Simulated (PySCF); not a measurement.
# NaSb (triplet): basis, grid and Hamiltonian, part 3 of 3

PySCF 2.14.0; each run moves one setting of the base script, with the edits that it forces.

## 5. Lanl2dz

Edit 3 changes basis set: crenbl → lanl2dz. The core potential changes with it: totals don't compare.

Contents of input.py:

```python
from pyscf import gto, scf
from pyscf.geomopt.geometric_solver import optimize

mol = gto.M(
    atom='Na 0 0 0; Sb 0 0 3.087',
    basis='lanl2dz',
    ecp={'Na': 'lanl2dz', 'Sb': 'lanl2dz'},
    charge=0,
    spin=2,
    symmetry=True,
    verbose=4,
)
mf = scf.UHF(mol)
mf.kernel()
mol_eq = optimize(mf, maxsteps=30)
print('optimised geometry (angstrom)')
print(mol_eq.tostring('raw'))
print('orbital energies (hartree):', [e[max(0, n-3):n+3].round(4) for e, n in zip(mf.mo_energy, mol.nelec)])
```

Command:

```
> python input.py
```

What it wrote:

```text
[lines on the frontier levels of each cycle are left out]
[... 4 set-up lines left out, the same as in an earlier log ...]
[INPUT] num. electrons = 6
[... 8 set-up lines left out, the same as in an earlier log ...]
nuclear repulsion = 0.857105945772595
[... 5 set-up lines left out, the same as in an earlier log ...]
num. orbitals of irrep A1 = 8
num. orbitals of irrep E1x = 4
num. orbitals of irrep E1y = 4
number of shells = 8
number of NR pGTOs = 24
number of NR cGTOs = 16
basis = lanl2dz
ecp = {'Na': 'lanl2dz', 'Sb': 'lanl2dz'}
[... 15 set-up lines left out, the same as in an earlier log ...]
number electrons alpha = 4  beta = 2
[... 1 set-up line left out, the same as in an earlier log ...]
    6 free electrons in irreps A1 E1x E1y
[... 1 set-up line left out, the same as in an earlier log ...]
init E= 0.440438011019356

cycle= 1 E= -5.26995208518674  delta_E= -5.71  |g|= 0.339  |ddm|= 2.13
cycle= 2 E= -5.43080206925995  delta_E= -0.161  |g|= 0.0819  |ddm|= 0.717
cycle= 3 E= -5.44064494802813  delta_E= -0.00984  |g|= 0.0148  |ddm|= 0.209
cycle= 4 E= -5.44165560945726  delta_E= -0.00101  |g|= 0.0087  |ddm|= 0.0543
cycle= 5 E= -5.44235456108891  delta_E= -0.000699  |g|= 0.00707  |ddm|= 0.0478
cycle= 6 E= -5.44369572066006  delta_E= -0.00134  |g|= 0.00468  |ddm|= 0.125
cycle= 7 E= -5.44430070543428  delta_E= -0.000605  |g|= 0.00267  |ddm|= 0.0954
cycle= 8 E= -5.44445092991175  delta_E= -0.00015  |g|= 0.000856  |ddm|= 0.0477
cycle= 9 E= -5.44446583335591  delta_E= -1.49e-05  |g|= 0.000824  |ddm|= 0.034
cycle= 10 E= -5.44446963689929  delta_E= -3.8e-06  |g|= 0.000301  |ddm|= 0.0164
cycle= 11 E= -5.44447092408477  delta_E= -1.29e-06  |g|= 2.33e-05  |ddm|= 0.00621
cycle= 12 E= -5.44447092296987  delta_E= 1.11e-09  |g|= 2.34e-05  |ddm|= 0.000135
cycle= 13 E= -5.44447092823317  delta_E= -5.26e-09  |g|= 5.07e-06  |ddm|= 0.000467
cycle= 14 E= -5.44447092852204  delta_E= -2.89e-10  |g|= 3.05e-07  |ddm|= 9.25e-05
Extra cycle  E= -5.44447092852239  delta_E= -3.53e-13  |g|= 1.89e-07  |ddm|= 9.35e-07
converged SCF energy = -5.44447092852239  <S^2> = 2.3057763  2S+1 = 3.1973591
Create scanner for <class 'pyscf.grad.uhf.Gradients'>
Create scanner for <class 'pyscf.scf.uhf_symm.SymAdaptedUHF'>
input.py

Current date and time:

#|     Arguments passed to driver run_optimizer():      |#
logIni                    <dir>
maxiter                   30
----------------------------------------------------------
Custom engine selected.
Bonds will be generated from interatomic distances less than 1.20 times sum of covalent radii
Creating artificial bond to isolated atom: 1-2
Creating artificial bond to isolated atom: 2-1
6 internal coordinates being used (instead of 6 Cartesians)
Internal coordinate system (atoms numbered from 1):
Distance 1-2
Translation-X 1-2
Translation-Y 1-2
Translation-Z 1-2
Rotation-A 1-2
Rotation-B 1-2
Rotation-C 1-2
> ===== Optimization Info: ====
> Job type: Energy minimization
> Maximum number of optimization cycles: 30
> Initial / maximum trust radius (Angstrom): 0.100 / 0.300
> Convergence Criteria:
> Will converge when all 5 criteria are reached:
>  |Delta-E| < 1.00e-06
>  RMS-Grad  < 3.00e-04
>  Max-Grad  < 4.50e-04
>  RMS-Disp  < 1.20e-03
>  Max-Disp  < 1.80e-03
> === End Optimization Info ===

Geometry optimization cycle 1
Cartesian coordinates (Angstrom)
 Atom        New coordinates             dX        dY        dZ
  Na   0.000000   0.000000   0.000000    0.000000  0.000000  0.000000
  Sb   0.000000   0.000000   3.087000    0.000000  0.000000  0.000000

WARN: Mole.unit (angstrom) is changed to Bohr

New geometry
   1 Na     0.000000000000   0.000000000000   0.000000000000 AA    0.000000000000   0.000000000000   0.000000000000 Bohr
   2 Sb     0.000000000000   0.000000000000   3.087000000000 AA    0.000000000000   0.000000000000   5.833584546532 Bohr

******** <class 'pyscf.scf.hf.SymAdaptedUHF_Scanner'> ********
method = SymAdaptedUHF_Scanner
initial guess = minao
damping factor = 0
level_shift factor = 0
DIIS = <class 'pyscf.scf.diis.CDIIS'>
diis_start_cycle = 1
diis_space = 8
diis_damp = 0
SCF conv_tol = 1e-09
SCF conv_tol_grad = None
SCF max_cycles = 50
direct_scf = True
direct_scf_tol = 1e-13
number electrons alpha = 4  beta = 2
Freeze 0 electrons in irreps []
    6 free electrons in irreps A1 E1x E1y
Set gradient conv threshold to 3.16228e-05
init E= -5.44447092852239
cycle= 1 E= -5.44447092852256  delta_E= -1.68e-13  |g|= 1.4e-07  |ddm|= 6.35e-07
Extra cycle  E= -5.44447092852266  delta_E= -1.01e-13  |g|= 1.12e-07  |ddm|= 4.94e-07
converged SCF energy = -5.44447092852266  <S^2> = 2.3057752  2S+1 = 3.1973584

******** <class 'pyscf.grad.rhf.Gradients_Scanner'> for <class 'pyscf.scf.hf.SymAdaptedUHF_Scanner'> ********
unit = Eh/Bohr
--------------- SymAdaptedUHF_Scanner gradients ---------------
         x                y                z
0 Na     0.0000000000     0.0000000000     0.0038674604
1 Sb     0.0000000000     0.0000000000    -0.0038674604
----------------------------------------------
cycle 1: E = -5.44447092852  dE = -5.44447  norm(grad) = 0.00546941
Step    0 : Gradient = 3.867e-03/3.867e-03 (rms/max) Energy = -5.4444709285
Hessian Eigenvalues: 5.00000e-02 5.00000e-02 5.00000e-02 ... 5.00000e-02 5.00000e-02 1.00000e-01

Geometry optimization cycle 2
Cartesian coordinates (Angstrom)
 Atom        New coordinates             dX        dY        dZ
  Na   0.000000   0.000000  -0.010233    0.000000  0.000000 -0.010233
  Sb   0.000000   0.000000   3.097233    0.000000  0.000000  0.010233
New geometry
   1 Na     0.000000000000   0.000000000000  -0.010232859493 AA    0.000000000000   0.000000000000  -0.019337301912 Bohr
   2 Sb     0.000000000000   0.000000000000   3.097232859493 AA    0.000000000000   0.000000000000   5.852921848445 Bohr

******** <class 'pyscf.scf.hf.SymAdaptedUHF_Scanner'> ********
method = SymAdaptedUHF_Scanner
initial guess = minao
damping factor = 0
level_shift factor = 0
DIIS = <class 'pyscf.scf.diis.CDIIS'>
diis_start_cycle = 1
diis_space = 8
diis_damp = 0
SCF conv_tol = 1e-09
SCF conv_tol_grad = None
SCF max_cycles = 50
direct_scf = True
direct_scf_tol = 1e-13
number electrons alpha = 4  beta = 2
Freeze 0 electrons in irreps []
    6 free electrons in irreps A1 E1x E1y
Set gradient conv threshold to 3.16228e-05
init E= -5.44328439843683
cycle= 1 E= -5.44460380647575  delta_E= -0.00132  |g|= 0.000637  |ddm|= 0.00641
cycle= 2 E= -5.44460529117337  delta_E= -1.48e-06  |g|= 0.000376  |ddm|= 0.00235
cycle= 3 E= -5.44460627388588  delta_E= -9.83e-07  |g|= 0.000312  |ddm|= 0.00171
cycle= 4 E= -5.44460839724966  delta_E= -2.12e-06  |g|= 0.000146  |ddm|= 0.00523
cycle= 5 E= -5.44460894208642  delta_E= -5.45e-07  |g|= 4.28e-05  |ddm|= 0.0033
cycle= 6 E= -5.44460897133213  delta_E= -2.92e-08  |g|= 1.21e-05  |ddm|= 0.000613
cycle= 7 E= -5.44460897336788  delta_E= -2.04e-09  |g|= 2.55e-06  |ddm|= 0.000203
cycle= 8 E= -5.44460897339207  delta_E= -2.42e-11  |g|= 2.49e-07  |ddm|= 1.41e-05
Extra cycle  E= -5.44460897339232  delta_E= -2.52e-13  |g|= 1.27e-07  |ddm|= 1.04e-06
converged SCF energy = -5.44460897339232  <S^2> = 2.323337  2S+1 = 3.2083248

******** <class 'pyscf.grad.rhf.Gradients_Scanner'> for <class 'pyscf.scf.hf.SymAdaptedUHF_Scanner'> ********
unit = Eh/Bohr
--------------- SymAdaptedUHF_Scanner gradients ---------------
         x                y                z
0 Na     0.0000000000     0.0000000000     0.0032803858
1 Sb     0.0000000000     0.0000000000    -0.0032803858
----------------------------------------------
cycle 2: E = -5.44460897339  dE = -0.000138045  norm(grad) = 0.00463917
Step    1 : Displace = 1.023e-02/1.023e-02 (rms/max) Trust = 1.000e-01 (=) Grad = 3.280e-03/3.280e-03 (rms/max) E (change) = -5.4446089734 (-1.380e-04) Quality = 1.846
Hessian Eigenvalues: 1.51798e-02 5.00000e-02 5.00000e-02 ... 5.00000e-02 5.00000e-02 5.00000e-02

Geometry optimization cycle 3
Cartesian coordinates (Angstrom)
 Atom        New coordinates             dX        dY        dZ
  Na  -0.000000   0.000000  -0.067411   -0.000000  0.000000 -0.057178
  Sb  -0.000000   0.000000   3.154411   -0.000000  0.000000  0.057178
New geometry
   1 Na     0.000000000000   0.000000000000  -0.067410815902 AA    0.000000000000   0.000000000000  -0.127387979888 Bohr
   2 Sb     0.000000000000   0.000000000000   3.154410815902 AA    0.000000000000   0.000000000000   5.960972526420 Bohr

******** <class 'pyscf.scf.hf.SymAdaptedUHF_Scanner'> ********
method = SymAdaptedUHF_Scanner
initial guess = minao
damping factor = 0
level_shift factor = 0
DIIS = <class 'pyscf.scf.diis.CDIIS'>
diis_start_cycle = 1
diis_space = 8
diis_damp = 0
SCF conv_tol = 1e-09
SCF conv_tol_grad = None
SCF max_cycles = 50
direct_scf = True
direct_scf_tol = 1e-13
number electrons alpha = 4  beta = 2
Freeze 0 electrons in irreps []
    6 free electrons in irreps A1 E1x E1y
Set gradient conv threshold to 3.16228e-05
init E= -5.43749481541271
cycle= 1 E= -5.44487082717064  delta_E= -0.00738  |g|= 0.00347  |ddm|= 0.0337
cycle= 2 E= -5.44491912194557  delta_E= -4.83e-05  |g|= 0.00214  |ddm|= 0.013
cycle= 3 E= -5.44495176300753  delta_E= -3.26e-05  |g|= 0.00177  |ddm|= 0.00966
cycle= 4 E= -5.44501949969948  delta_E= -6.77e-05  |g|= 0.000715  |ddm|= 0.0301
cycle= 5 E= -5.44503082532834  delta_E= -1.13e-05  |g|= 0.000252  |ddm|= 0.0131
cycle= 6 E= -5.44503176415466  delta_E= -9.39e-07  |g|= 7.52e-05  |ddm|= 0.0031
cycle= 7 E= -5.44503184616969  delta_E= -8.2e-08  |g|= 1.68e-05  |ddm|= 0.00143
cycle= 8 E= -5.44503184750303  delta_E= -1.33e-09  |g|= 4.67e-06  |ddm|= 0.00024
cycle= 9 E= -5.44503184777069  delta_E= -2.68e-10  |g|= 4.53e-07  |ddm|= 8.94e-05
Extra cycle  E= -5.4450318477717  delta_E= -1.01e-12  |g|= 3.22e-07  |ddm|= 1.69e-06
converged SCF energy = -5.4450318477717  <S^2> = 2.4213756  2S+1 = 3.2688687

******** <class 'pyscf.grad.rhf.Gradients_Scanner'> for <class 'pyscf.scf.hf.SymAdaptedUHF_Scanner'> ********
unit = Eh/Bohr
--------------- SymAdaptedUHF_Scanner gradients ---------------
         x                y                z
0 Na     0.0000000000     0.0000000000     0.0008475244
1 Sb     0.0000000000     0.0000000000    -0.0008475244
----------------------------------------------
cycle 3: E = -5.44503184777  dE = -0.000422874  norm(grad) = 0.00119858
Step    2 : Displace = 5.718e-02/5.718e-02 (rms/max) Trust = 1.414e-01 (+) Grad = 8.475e-04/8.475e-04 (rms/max) E (change) = -5.4450318478 (-4.229e-04) Quality = 1.193
Hessian Eigenvalues: 1.12580e-02 5.00000e-02 5.00000e-02 ... 5.00000e-02 5.00000e-02 5.00000e-02

Geometry optimization cycle 4
Cartesian coordinates (Angstrom)
 Atom        New coordinates             dX        dY        dZ
  Na  -0.000000   0.000000  -0.087330   -0.000000  0.000000 -0.019919
  Sb  -0.000000   0.000000   3.174330   -0.000000  0.000000  0.019919
New geometry
   1 Na     0.000000000000   0.000000000000  -0.087329628846 AA    0.000000000000   0.000000000000  -0.165029081079 Bohr
   2 Sb     0.000000000000   0.000000000000   3.174329628846 AA    0.000000000000   0.000000000000   5.998613627612 Bohr

******** <class 'pyscf.scf.hf.SymAdaptedUHF_Scanner'> ********
method = SymAdaptedUHF_Scanner
initial guess = minao
damping factor = 0
level_shift factor = 0
DIIS = <class 'pyscf.scf.diis.CDIIS'>
diis_start_cycle = 1
diis_space = 8
diis_damp = 0
SCF conv_tol = 1e-09
SCF conv_tol_grad = None
SCF max_cycles = 50
direct_scf = True
direct_scf_tol = 1e-13
number electrons alpha = 4  beta = 2
Freeze 0 electrons in irreps []
    6 free electrons in irreps A1 E1x E1y
Set gradient conv threshold to 3.16228e-05
init E= -5.44283826897704
cycle= 1 E= -5.44505572196437  delta_E= -0.00222  |g|= 0.00113  |ddm|= 0.011
cycle= 2 E= -5.44506133435805  delta_E= -5.61e-06  |g|= 0.000727  |ddm|= 0.00436
cycle= 3 E= -5.44506526729821  delta_E= -3.93e-06  |g|= 0.000577  |ddm|= 0.00346
cycle= 4 E= -5.44507205605424  delta_E= -6.79e-06  |g|= 0.0002  |ddm|= 0.00963
cycle= 5 E= -5.44507288575969  delta_E= -8.3e-07  |g|= 6.6e-05  |ddm|= 0.00342
cycle= 6 E= -5.44507294834401  delta_E= -6.26e-08  |g|= 1.78e-05  |ddm|= 0.000839
cycle= 7 E= -5.44507295150137  delta_E= -3.16e-09  |g|= 3.53e-06  |ddm|= 0.000225
cycle= 8 E= -5.44507295153691  delta_E= -3.55e-11  |g|= 2.67e-07  |ddm|= 1.52e-05
Extra cycle  E= -5.4450729515372  delta_E= -2.89e-13  |g|= 1.23e-07  |ddm|= 1.08e-06
converged SCF energy = -5.4450729515372  <S^2> = 2.4541409  2S+1 = 3.2888544

******** <class 'pyscf.grad.rhf.Gradients_Scanner'> for <class 'pyscf.scf.hf.SymAdaptedUHF_Scanner'> ********
unit = Eh/Bohr
--------------- SymAdaptedUHF_Scanner gradients ---------------
         x                y                z
0 Na     0.0000000000     0.0000000000     0.0002631337
1 Sb     0.0000000000     0.0000000000    -0.0002631337
----------------------------------------------
cycle 4: E = -5.44507295154  dE = -4.11038e-05  norm(grad) = 0.000372127
Step    3 : Displace = 1.992e-02/1.992e-02 (rms/max) Trust = 2.000e-01 (+) Grad = 2.631e-04/2.631e-04 (rms/max) E (change) = -5.4450729515 (-4.110e-05) Quality = 1.288
Hessian Eigenvalues: 7.76267e-03 5.00000e-02 5.00000e-02 ... 5.00000e-02 5.00000e-02 5.00000e-02

Geometry optimization cycle 5
Cartesian coordinates (Angstrom)
 Atom        New coordinates             dX        dY        dZ
  Na  -0.000000   0.000000  -0.096298   -0.000000  0.000000 -0.008969
  Sb  -0.000000   0.000000   3.183298   -0.000000  0.000000  0.008969
New geometry
   1 Na     0.000000000000   0.000000000000  -0.096298477230 AA    0.000000000000   0.000000000000  -0.181977748178 Bohr
   2 Sb     0.000000000000   0.000000000000   3.183298477230 AA    0.000000000000   0.000000000000   6.015562294710 Bohr

******** <class 'pyscf.scf.hf.SymAdaptedUHF_Scanner'> ********
method = SymAdaptedUHF_Scanner
initial guess = minao
damping factor = 0
level_shift factor = 0
DIIS = <class 'pyscf.scf.diis.CDIIS'>
diis_start_cycle = 1
diis_space = 8
diis_damp = 0
SCF conv_tol = 1e-09
SCF conv_tol_grad = None
SCF max_cycles = 50
direct_scf = True
direct_scf_tol = 1e-13
number electrons alpha = 4  beta = 2
Freeze 0 electrons in irreps []
    6 free electrons in irreps A1 E1x E1y
Set gradient conv threshold to 3.16228e-05
init E= -5.44412766335051
cycle= 1 E= -5.44507464528282  delta_E= -0.000947  |g|= 0.000497  |ddm|= 0.00482
cycle= 2 E= -5.4450757506342  delta_E= -1.11e-06  |g|= 0.000322  |ddm|= 0.00192
cycle= 3 E= -5.44507653312803  delta_E= -7.82e-07  |g|= 0.000251  |ddm|= 0.00156
cycle= 4 E= -5.44507778745464  delta_E= -1.25e-06  |g|= 8.35e-05  |ddm|= 0.00413
cycle= 5 E= -5.44507792875281  delta_E= -1.41e-07  |g|= 2.69e-05  |ddm|= 0.00139
cycle= 6 E= -5.44507793881876  delta_E= -1.01e-08  |g|= 7.2e-06  |ddm|= 0.000334
cycle= 7 E= -5.44507793928915  delta_E= -4.7e-10  |g|= 1.45e-06  |ddm|= 8.29e-05
Extra cycle  E= -5.4450779392938  delta_E= -4.65e-12  |g|= 6.59e-07  |ddm|= 3.36e-06
converged SCF energy = -5.4450779392938  <S^2> = 2.4685163  2S+1 = 3.2975847

******** <class 'pyscf.grad.rhf.Gradients_Scanner'> for <class 'pyscf.scf.hf.SymAdaptedUHF_Scanner'> ********
unit = Eh/Bohr
--------------- SymAdaptedUHF_Scanner gradients ---------------
         x                y                z
0 Na     0.0000000000     0.0000000000     0.0000344202
1 Sb     0.0000000000     0.0000000000    -0.0000344202
----------------------------------------------
cycle 5: E = -5.44507793929  dE = -4.98776e-06  norm(grad) = 4.86775e-05
Step    4 : Displace = 8.969e-03/8.969e-03 (rms/max) Trust = 2.828e-01 (+) Grad = 3.442e-05/3.442e-05 (rms/max) E (change) = -5.4450779393 (-4.988e-06) Quality = 1.118
Hessian Eigenvalues: 6.74724e-03 5.00000e-02 5.00000e-02 ... 5.00000e-02 5.00000e-02 5.00000e-02

Geometry optimization cycle 6
Cartesian coordinates (Angstrom)
 Atom        New coordinates             dX        dY        dZ
  Na  -0.000000   0.000000  -0.097648   -0.000000  0.000000 -0.001350
  Sb  -0.000000   0.000000   3.184648   -0.000000  0.000000  0.001350
New geometry
   1 Na     0.000000000000   0.000000000000  -0.097648242925 AA    0.000000000000   0.000000000000  -0.184528435673 Bohr
   2 Sb     0.000000000000   0.000000000000   3.184648242925 AA    0.000000000000   0.000000000000   6.018112982205 Bohr

******** <class 'pyscf.scf.hf.SymAdaptedUHF_Scanner'> ********
method = SymAdaptedUHF_Scanner
initial guess = minao
damping factor = 0
level_shift factor = 0
DIIS = <class 'pyscf.scf.diis.CDIIS'>
diis_start_cycle = 1
diis_space = 8
diis_damp = 0
SCF conv_tol = 1e-09
SCF conv_tol_grad = None
SCF max_cycles = 50
direct_scf = True
direct_scf_tol = 1e-13
number electrons alpha = 4  beta = 2
Freeze 0 electrons in irreps []
    6 free electrons in irreps A1 E1x E1y
Set gradient conv threshold to 3.16228e-05
init E= -5.44493893758777
cycle= 1 E= -5.44507795856462  delta_E= -0.000139  |g|= 7.4e-05  |ddm|= 0.000719
cycle= 2 E= -5.44507798322989  delta_E= -2.47e-08  |g|= 4.79e-05  |ddm|= 0.000286
cycle= 3 E= -5.44507800076238  delta_E= -1.75e-08  |g|= 3.72e-05  |ddm|= 0.000235
cycle= 4 E= -5.44507802809609  delta_E= -2.73e-08  |g|= 1.22e-05  |ddm|= 0.000608
cycle= 5 E= -5.44507803113384  delta_E= -3.04e-09  |g|= 3.82e-06  |ddm|= 0.000206
cycle= 6 E= -5.44507803133229  delta_E= -1.98e-10  |g|= 1.04e-06  |ddm|= 4.64e-05
Extra cycle  E= -5.44507803133699  delta_E= -4.7e-12  |g|= 6.37e-07  |ddm|= 3.2e-06
converged SCF energy = -5.44507803133699  <S^2> = 2.4706472  2S+1 = 3.2988769

******** <class 'pyscf.grad.rhf.Gradients_Scanner'> for <class 'pyscf.scf.hf.SymAdaptedUHF_Scanner'> ********
unit = Eh/Bohr
--------------- SymAdaptedUHF_Scanner gradients ---------------
         x                y                z
0 Na     0.0000000000     0.0000000000     0.0000015200
1 Sb     0.0000000000     0.0000000000    -0.0000015200
----------------------------------------------
cycle 6: E = -5.44507803134  dE = -9.20432e-08  norm(grad) = 2.14961e-06
Step    5 : Displace = 1.350e-03/1.350e-03 (rms/max) Trust = 3.000e-01 (+) Grad = 1.520e-06/1.520e-06 (rms/max) E (change) = -5.4450780313 (-9.204e-08) Quality = 1.048
Hessian Eigenvalues: 6.44928e-03 5.00000e-02 5.00000e-02 ... 5.00000e-02 5.00000e-02 5.00000e-02

Geometry optimization cycle 7
Cartesian coordinates (Angstrom)
 Atom        New coordinates             dX        dY        dZ
  Na  -0.000000   0.000000  -0.097711   -0.000000  0.000000 -0.000062
  Sb  -0.000000   0.000000   3.184711   -0.000000  0.000000  0.000062
New geometry
   1 Na     0.000000000000   0.000000000000  -0.097710602768 AA    0.000000000000   0.000000000000  -0.184646278697 Bohr
   2 Sb     0.000000000000   0.000000000000   3.184710602768 AA    0.000000000000   0.000000000000   6.018230825229 Bohr

******** <class 'pyscf.scf.hf.SymAdaptedUHF_Scanner'> ********
method = SymAdaptedUHF_Scanner
initial guess = minao
damping factor = 0
level_shift factor = 0
DIIS = <class 'pyscf.scf.diis.CDIIS'>
diis_start_cycle = 1
diis_space = 8
diis_damp = 0
SCF conv_tol = 1e-09
SCF conv_tol_grad = None
SCF max_cycles = 50
direct_scf = True
direct_scf_tol = 1e-13
number electrons alpha = 4  beta = 2
Freeze 0 electrons in irreps []
    6 free electrons in irreps A1 E1x E1y
Set gradient conv threshold to 3.16228e-05
init E= -5.44507163271355
cycle= 1 E= -5.44507803137727  delta_E= -6.4e-06  |g|= 3.57e-06  |ddm|= 3.36e-05
cycle= 2 E= -5.44507803143988  delta_E= -6.26e-11  |g|= 2.43e-06  |ddm|= 1.39e-05
Extra cycle  E= -5.44507803147809  delta_E= -3.82e-11  |g|= 2.01e-06  |ddm|= 9.48e-06
converged SCF energy = -5.44507803147809  <S^2> = 2.4706975  2S+1 = 3.2989074

******** <class 'pyscf.grad.rhf.Gradients_Scanner'> for <class 'pyscf.scf.hf.SymAdaptedUHF_Scanner'> ********
unit = Eh/Bohr
--------------- SymAdaptedUHF_Scanner gradients ---------------
         x                y                z
0 Na     0.0000000000     0.0000000000    -0.0000009582
1 Sb     0.0000000000     0.0000000000     0.0000009582
----------------------------------------------
cycle 7: E = -5.44507803148  dE = -1.41107e-10  norm(grad) = 1.35509e-06
Step    6 : Displace = 6.236e-05/6.236e-05 (rms/max) Trust = 3.000e-01 (=) Grad = 9.582e-07/9.582e-07 (rms/max) E (change) = -5.4450780315 (-1.411e-10) Quality = 0.788
Hessian Eigenvalues: 6.44928e-03 5.00000e-02 5.00000e-02 ... 5.00000e-02 5.00000e-02 5.00000e-02
Converged! =D

    #| If this code has benefited your research, please support us by citing: |#
    #| Wang, L.-P.; Song, C.C. (2016) "Geometry optimization made simple with |#
    #| translation and rotation coordinates", J. Chem, Phys. 144, 214108.     |#
    #|                                     |#
optimised geometry (angstrom)
Na          0.00000000        0.00000000       -0.09771060
Sb          0.00000000        0.00000000        3.18471060
orbital energies (hartree): [array([-0.2897, -0.2897, -0.2819,  0.01  ,  0.0396,  0.0396]), array([-4.823e-01, -1.895e-01,  2.000e-04,  1.680e-02,  1.680e-02])]
```

Wall time 2.2 s (1 thread, shared host).

Result: at the starting geometry E(SCF) = -5.444471 Eh, 14 cycles, ⟨S²⟩ = 2.306, optimised bond 3.282 Å in 7 steps; the optimisation lowers the energy by 0.017 eV.

⟨S²⟩ = 2.31 against 2.00 for a pure state: the determinant is spin-contaminated.

Step by step:

```
step  energy from step 1 (hartree)
   1                      0.000000
   2                     -0.000138
   3                     -0.000561
   4                     -0.000602
   5                     -0.000607
   6                     -0.000607
   7                     -0.000607
```

## 6. Side by side

What follows sums up all 3 parts.

```
                                    run  E(SCF) (hartree)  from base (eV)  cycles  gap, α spin (eV)  functions            after the SCF
                                   base       -128.074005               0      15              8.35         50  bond 3.158 Å, -0.002 eV
                 Cartesian functions on       -128.076463         -0.0669      15              8.36         54  bond 3.163 Å, -0.003 eV
x2c-svpall (core potential off, X2C on)      -6639.405028  not comparable      14              7.50         51  bond 3.017 Å, -0.004 eV
                                lanl2dz         -5.444471  not comparable      14              7.94         16  bond 3.282 Å, -0.017 eV
```

SCF columns refer to the geometry typed in the script.

Wall time on 1 thread, shared host, start-up included: base 4.8 s; Cartesian functions on 4.6 s; x2c-svpall (core potential off, X2C on) 29 s; lanl2dz 2.2 s.

In words: The dearest run is “x2c-svpall (core potential off, X2C on)”, at 29 s against 4.8 s.
